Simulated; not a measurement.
# UB3LYP/6-31G(d) (spherical functions) run of C2H5BN (SMILES B[N]C=C)

Aim: the vertical doublet–quartet gap of C2H5BN at UB3LYP/6-31G* (spherical functions), from 2 runs. 

The calculation is run with an electronic-structure code.

40 further runs of the same task are left out: 40 set aside as unsound or not needed.

## 1. Starting point

C2H5BN has 9 atoms, charge 0, and is taken as a doublet. SMILES: `B[N]C=C`. Geometry: relaxed at PBE0-D4/def2-TZVP.

Bond lengths: B1–N2 1.342 Å, N2–C3 1.284 Å, C3–C4 1.392 Å, B1–H5 1.202 Å, B1–H6 1.202 Å, C3–H7 1.093 Å, C4–H8 1.082 Å, C4–H9 1.083 Å. Angles: B1–N2–C3 179.9°, N2–C3–C4 123.6°, N2–B1–H5 119.4°, N2–B1–H6 119.4°, N2–C3–H7 118.2°, C4–C3–H7 118.1°, C3–C4–H8 120.6°, C3–C4–H9 120.2°, H5–B1–H6 121.3°, H8–C4–H9 119.2°.

## 2. The energy at UB3LYP/6-31G(d) (spherical functions)

Contents of input.yaml:

```yaml
crystal:
  periodic: [false, false, false]
  atoms:
    - {symbol: B, position_ang: [-0.864600, 1.674800, -0.110400]}
    - {symbol: N, position_ang: [-0.486400, 0.387700, -0.106200]}
    - {symbol: C, position_ang: [-0.126200, -0.844400, -0.102100]}
    - {symbol: C, position_ang: [1.161000, -1.270600, 0.212300]}
    - {symbol: H, position_ang: [-1.300900, 2.164000, 0.896800]}
    - {symbol: H, position_ang: [-0.758900, 2.316900, -1.120700]}
    - {symbol: H, position_ang: [-0.871400, -1.601800, -0.359600]}
    - {symbol: H, position_ang: [1.410600, -2.323300, 0.200400]}
    - {symbol: H, position_ang: [1.925400, -0.549500, 0.472300]}
basis:
  gaussian:
    orbitals: 6-31G_st_-spherical.json
output: {orbitals: {seedname: orbitals}}
total_charge: 0
magnetization:
  spin_polarized: true
  initial_magnetization: 1
accuracy: high
hamiltonian:
  xc: {name: B3LYP}
```

The basis set 6-31G* is read from a file made from the Basis Set Exchange's data (not shown).

The run is started by

```
$ dft run input.yaml --threads 1 --pin off --max-ram 3480MiB --events-out events.jsonl --progress --plain --runs-dir runs
```

Standard output:

```text
Warning: RAYON_NUM_THREADS=1 ignored (pool sized by the plan → 1); use --threads N
Functional definition: B3LYP
  name "B3LYP"
  parameter a0 = 0.2
  parameter ax = 0.72
  parameter ac = 0.81
  exchange = (1 - a0 - ax)*slater_x + ax*b88_x + a0*exact_x
  correlation = (1 - ac)*vwn_rpa_c + ac*lyp_c
1579 factors; integrals over basis functions are off by at most 3.5e-9 eV
mean field evaluation 1: about -4315.5916 eV, gradient 3.1e1 eV
mean field evaluation 2: about -4308.7292 eV, gradient 4.9e1 eV
mean field evaluation 4: about -4320.4142 eV, gradient 2.7e0 eV
mean field evaluation 8: about -4320.6504 eV, gradient 1.8e-1 eV
mean field evaluation 16: about -4320.6508 eV, gradient 1.9e-4 eV
mean field -4320.65079516 eV, -158.7809880799 hartree, gradient 4.9e-8 eV, S^2 0.776178; 0 other end points of the search recorded, 0 dependent functions left out
reference -4320.65083148 eV, -158.7809894147 hartree; 15, 14 occupied and 51, 52 virtual orbitals, 1579 factors
Total energy: -4320.65083148 eV, -158.7809894147 hartree
```

It took 8.1 s on 1 thread of Arm Neoverse V2, shared host; peak memory 0.26 GiB.

## 3. The quartet, same level

Contents of in.yaml:

```yaml
crystal:
  periodic: [false, false, false]
  atoms:
    - {symbol: B, position_ang: [-0.864600, 1.674800, -0.110400]}
    - {symbol: N, position_ang: [-0.486400, 0.387700, -0.106200]}
    - {symbol: C, position_ang: [-0.126200, -0.844400, -0.102100]}
    - {symbol: C, position_ang: [1.161000, -1.270600, 0.212300]}
    - {symbol: H, position_ang: [-1.300900, 2.164000, 0.896800]}
    - {symbol: H, position_ang: [-0.758900, 2.316900, -1.120700]}
    - {symbol: H, position_ang: [-0.871400, -1.601800, -0.359600]}
    - {symbol: H, position_ang: [1.410600, -2.323300, 0.200400]}
    - {symbol: H, position_ang: [1.925400, -0.549500, 0.472300]}
basis:
  gaussian:
    orbitals: 6-31G_st_-spherical.json
hamiltonian:
  xc: {name: B3LYP}
output: {orbitals: {seedname: orbitals}}
accuracy: high
magnetization:
  spin_polarized: true
  initial_magnetization: 3
```

The basis set 6-31G* is read from a file made from the Basis Set Exchange's data (not shown).

The run is started by

```
$ dft run in.yaml --threads 1 --pin off --max-ram 3480MiB --events-out events.jsonl --progress --plain --runs-dir runs
```

Standard output:

```text
Warning: RAYON_NUM_THREADS=1 ignored (pool sized by the plan → 1); use --threads N
Functional definition: B3LYP
  name "B3LYP"
  parameter a0 = 0.2
  parameter ax = 0.72
  parameter ac = 0.81
  exchange = (1 - a0 - ax)*slater_x + ax*b88_x + a0*exact_x
  correlation = (1 - ac)*vwn_rpa_c + ac*lyp_c
1579 factors; integrals over basis functions are off by at most 3.5e-9 eV
mean field evaluation 1: about -4310.0248 eV, gradient 2.9e1 eV
mean field evaluation 2: about -4302.3979 eV, gradient 4.5e1 eV
mean field evaluation 4: about -4314.3314 eV, gradient 4.7e0 eV
mean field evaluation 8: about -4314.6985 eV, gradient 7.4e-1 eV
mean field evaluation 16: about -4314.7522 eV, gradient 3.3e0 eV
mean field evaluation 32: about -4314.9239 eV, gradient 2.3e-2 eV
mean field evaluation 64: about -4314.9201 eV, gradient 2.0e-1 eV
mean field -4314.92395544 eV, -158.5705306018 hartree, gradient 5.3e-8 eV, S^2 3.786222; 5 other end points of the search recorded, 0 dependent functions left out
reference -4314.92399198 eV, -158.5705319449 hartree; 16, 13 occupied and 50, 53 virtual orbitals, 1579 factors
Total energy: -4314.92399198 eV, -158.5705319449 hartree
```

It took 31 s on 1 thread of Arm Neoverse V2, shared host; peak memory 0.27 GiB.

## 4. Outcome

Level: UB3LYP/6-31G* (spherical functions).

| quantity | value |
| --- | --- |
| doublet: total energy | -158.78099 Eh |
| doublet: HOMO energy (highest over α and β) | -6.29 eV |
| doublet: LUMO energy (lowest over α and β) | -3.07 eV |
| doublet: ⟨S²⟩ | 0.776 |
| quartet: total energy | -158.57053 Eh |
| quartet: HOMO energy (highest over α and β) | -1.75 eV |
| quartet: ⟨S²⟩ | 3.786 |
| vertical energy of the quartet above the doublet | 5.727 eV |

**Reading.** At this shape the quartet lies 5.73 eV (132 kcal/mol) above the doublet.
